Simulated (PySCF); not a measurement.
**How the numerical set-up moves the result for IO⁻**

The method stays; parts of the set-up, such as the basis or the Hamiltonian, are changed.

The runs use PySCF 2.14.0; method and basis as typed in the scripts.

5 further runs of the same task are left out: 2 for a known fault of the program, 3 that didn't finish.

### 1 The starting structure

IO⁻: 2 atoms, charge -1, spin multiplicity 1.

Bond lengths: I1–O2 1.909 Å.

### 2 Base script

The input, input.py:

```python
from pyscf import gto, scf

mol = gto.M(
    atom='I 0 0 0; O 0 0 1.909',
    basis='sbkjc',
    ecp={'I': 'sbkjc', 'O': 'sbkjc'},
    charge=-1,
    spin=0,
    verbose=4,
)
mf = scf.RHF(mol)
mf.kernel()
mf.dip_moment()
print('orbital energies (hartree):', mf.mo_energy[..., max(0, mol.nelec[1]-3):mol.nelec[0]+3].round(4))
```

On the command line:

```console
$ OMP_NUM_THREADS=1 python input.py
```

Its log is not repeated here.

Base result: E(SCF) = -26.827265 Eh, 8 cycles.

The bond length is a typed value, not an optimised one. The dipole of an ion depends on the origin.

### 3 Lanl2dz

Variant 1 changes basis set: sbkjc → lanl2dz. The core potential changes with it: totals don't compare.

Changes to input.py since step 2:

```diff
@@ -4,4 +4,4 @@
     atom='I 0 0 0; O 0 0 1.909',
-    basis='sbkjc',
-    ecp={'I': 'sbkjc', 'O': 'sbkjc'},
+    basis='lanl2dz',
+    ecp={'I': 'lanl2dz'},
     charge=-1,
```

On the command line:

```console
$ OMP_NUM_THREADS=1 python input.py
```

What it wrote:

```text
PySCF version 2.14.0

[INPUT] verbose = 4
[INPUT] num. atoms = 2
[INPUT] num. electrons = 16
[INPUT] charge = -1
[INPUT] spin (= nelec alpha-beta = 2S) = 0
[INPUT] symmetry False subgroup None
[INPUT] Mole.unit = angstrom
[INPUT] Symbol           X                Y                Z      unit          X                Y                Z       unit  Magmom
[INPUT]  1 I      0.000000000000   0.000000000000   0.000000000000 AA    0.000000000000   0.000000000000   0.000000000000 Bohr   0.0
[INPUT]  2 O      0.000000000000   0.000000000000   1.909000000000 AA    0.000000000000   0.000000000000   3.607487171795 Bohr   0.0

nuclear repulsion = 15.5232707236878
number of shells = 9
number of NR pGTOs = 37
number of NR cGTOs = 17
basis = lanl2dz
ecp = {'I': 'lanl2dz'}

******** <class 'pyscf.scf.hf.RHF'> ********
method = RHF
initial guess = minao
damping factor = 0
level_shift factor = 0
DIIS = <class 'pyscf.scf.diis.CDIIS'>
diis_start_cycle = 1
diis_space = 8
diis_damp = 0
SCF conv_tol = 1e-09
SCF conv_tol_grad = None
SCF max_cycles = 50
direct_scf = True
direct_scf_tol = 1e-13
Set gradient conv threshold to 3.16228e-05
Initial guess from minao.
init E= -82.247688641856
  HOMO = -0.107844360149859  LUMO = 0.0774594747068846  gap/eV = 5.04237
cycle= 1 E= -85.7462176919848  delta_E= -3.5  |g|= 0.88  |ddm|= 3.49
  HOMO = 0.123017141348849  LUMO = 0.384052383288626  gap/eV = 7.10313
cycle= 2 E= -85.8330536051749  delta_E= -0.0868  |g|= 0.756  |ddm|= 1.32
  HOMO = -0.0922259872916263  LUMO = 0.326774886755352  gap/eV = 11.40159
cycle= 3 E= -85.9482030705174  delta_E= -0.115  |g|= 0.0672  |ddm|= 0.581
  HOMO = -0.100936457735952  LUMO = 0.346160767452727  gap/eV = 12.16614
cycle= 4 E= -85.9513030170203  delta_E= -0.0031  |g|= 0.0276  |ddm|= 0.114
  HOMO = -0.105970141365376  LUMO = 0.345103223022884  gap/eV = 12.27433
cycle= 5 E= -85.9518813955673  delta_E= -0.000578  |g|= 0.00199  |ddm|= 0.0712
  HOMO = -0.105806560565859  LUMO = 0.345544148428164  gap/eV = 12.28188
cycle= 6 E= -85.9518839985294  delta_E= -2.6e-06  |g|= 0.00014  |ddm|= 0.00508
  HOMO = -0.10586673518669  LUMO = 0.345471210708157  gap/eV = 12.28153
cycle= 7 E= -85.9518840156776  delta_E= -1.71e-08  |g|= 2.15e-05  |ddm|= 0.000438
  HOMO = -0.105863375258511  LUMO = 0.345473496799078  gap/eV = 12.28150
cycle= 8 E= -85.9518840159493  delta_E= -2.72e-10  |g|= 2.45e-06  |ddm|= 5.63e-05
  HOMO = -0.105863958202954  LUMO = 0.345473129790127  gap/eV = 12.28151
Extra cycle  E= -85.9518840159517  delta_E= -2.34e-12  |g|= 7.66e-07  |ddm|= 3.71e-06
converged SCF energy = -85.9518840159517

WARN: System has nonzero charge -1; the dipole moment is origin-dependent.
Location of origin: [0. 0. 0.]

Dipole moment(X, Y, Z, Debye):  0.00000, -0.00000, -6.29863
orbital energies (hartree): [-0.199  -0.1059 -0.1059  0.3455  0.7475  0.7475]
```

Run time: 0.64 s. Hardware: 1 thread of Arm Neoverse V1, shared host.

Outcome: E(SCF) = -85.951884 Eh, 8 cycles.

### 4 Crenbl

Variant 2 changes basis set: sbkjc → crenbl. The core potential changes with it: totals don't compare.

Changes to input.py since step 2:

```diff
@@ -4,4 +4,4 @@
     atom='I 0 0 0; O 0 0 1.909',
-    basis='sbkjc',
-    ecp={'I': 'sbkjc', 'O': 'sbkjc'},
+    basis='crenbl',
+    ecp={'I': 'crenbl', 'O': 'crenbl'},
     charge=-1,
```

On the command line:

```console
$ OMP_NUM_THREADS=1 python input.py
```

What it wrote:

```text
[... 4 set-up lines left out, the same as in an earlier log ...]
[INPUT] num. electrons = 24
[... 8 set-up lines left out, the same as in an earlier log ...]
nuclear repulsion = 28.2745288181456
number of shells = 18
number of NR pGTOs = 48
number of NR cGTOs = 48
basis = crenbl
ecp = {'I': 'crenbl', 'O': 'crenbl'}
[... 17 set-up lines left out, the same as in an earlier log ...]
init E= -111.272760207564
  HOMO = -0.680596796630924  LUMO = -0.494091205345926  gap/eV = 5.07508
cycle= 1 E= -124.689439531286  delta_E= -13.4  |g|= 1.72  |ddm|= 19.3
  HOMO = 0.0232650261549653  LUMO = 0.448636783787181  gap/eV = 11.57496
cycle= 2 E= -125.038436980542  delta_E= -0.349  |g|= 0.638  |ddm|= 12.4
  HOMO = -0.103443864619494  LUMO = 0.342001898292703  gap/eV = 12.12120
cycle= 3 E= -125.083143724569  delta_E= -0.0447  |g|= 0.0499  |ddm|= 2.14
  HOMO = -0.102891845593727  LUMO = 0.346534328307591  gap/eV = 12.22951
cycle= 4 E= -125.083678072825  delta_E= -0.000534  |g|= 0.0335  |ddm|= 0.13
  HOMO = -0.107098114702629  LUMO = 0.343600661257438  gap/eV = 12.26414
cycle= 5 E= -125.083897001999  delta_E= -0.000219  |g|= 0.00563  |ddm|= 0.0671
  HOMO = -0.10745330104385  LUMO = 0.344119763940546  gap/eV = 12.28793
cycle= 6 E= -125.083923017592  delta_E= -2.6e-05  |g|= 0.00162  |ddm|= 0.027
  HOMO = -0.107558737338793  LUMO = 0.344245750023472  gap/eV = 12.29423
cycle= 7 E= -125.083924948475  delta_E= -1.93e-06  |g|= 0.000424  |ddm|= 0.00722
  HOMO = -0.107587901474482  LUMO = 0.344265014701716  gap/eV = 12.29554
cycle= 8 E= -125.083925063196  delta_E= -1.15e-07  |g|= 6.29e-05  |ddm|= 0.00221
  HOMO = -0.107591612379226  LUMO = 0.344265036127398  gap/eV = 12.29565
cycle= 9 E= -125.083925065348  delta_E= -2.15e-09  |g|= 6.09e-06  |ddm|= 0.00046
  HOMO = -0.107591953985347  LUMO = 0.344264798305444  gap/eV = 12.29565
cycle= 10 E= -125.083925065368  delta_E= -1.94e-11  |g|= 5.88e-07  |ddm|= 5.76e-05
  HOMO = -0.107592045140965  LUMO = 0.344264689777575  gap/eV = 12.29565
Extra cycle  E= -125.083925065367  delta_E= 4.26e-13  |g|= 2e-07  |ddm|= 1.67e-06
converged SCF energy = -125.083925065367

WARN: System has nonzero charge -1; the dipole moment is origin-dependent.
Location of origin: [0. 0. 0.]

Dipole moment(X, Y, Z, Debye): -0.00000,  0.00000, -5.94886
orbital energies (hartree): [-0.205  -0.1076 -0.1076  0.3443  0.7596  0.8029]
```

Run time: 0.74 s. Hardware: 1 thread of Arm Neoverse V1, shared host.

This run: E(SCF) = -125.083925 Eh, 10 cycles.

### 5 Comparison

```
    run  E(SCF) (hartree)  from base (eV)  cycles  gap (eV)  functions
   base        -26.827265               0       8     11.51         16
lanl2dz        -85.951884  not comparable       8     12.28         17
 crenbl       -125.083925  not comparable      10     12.30         48
```

Wall time on 1 thread of Arm Neoverse V1, shared host, start-up included: base 0.64 s; lanl2dz 0.64 s; crenbl 0.74 s.

Total energies from different bases, Hamiltonians or methods carry different errors, so properties are taken as differences within one set-up.
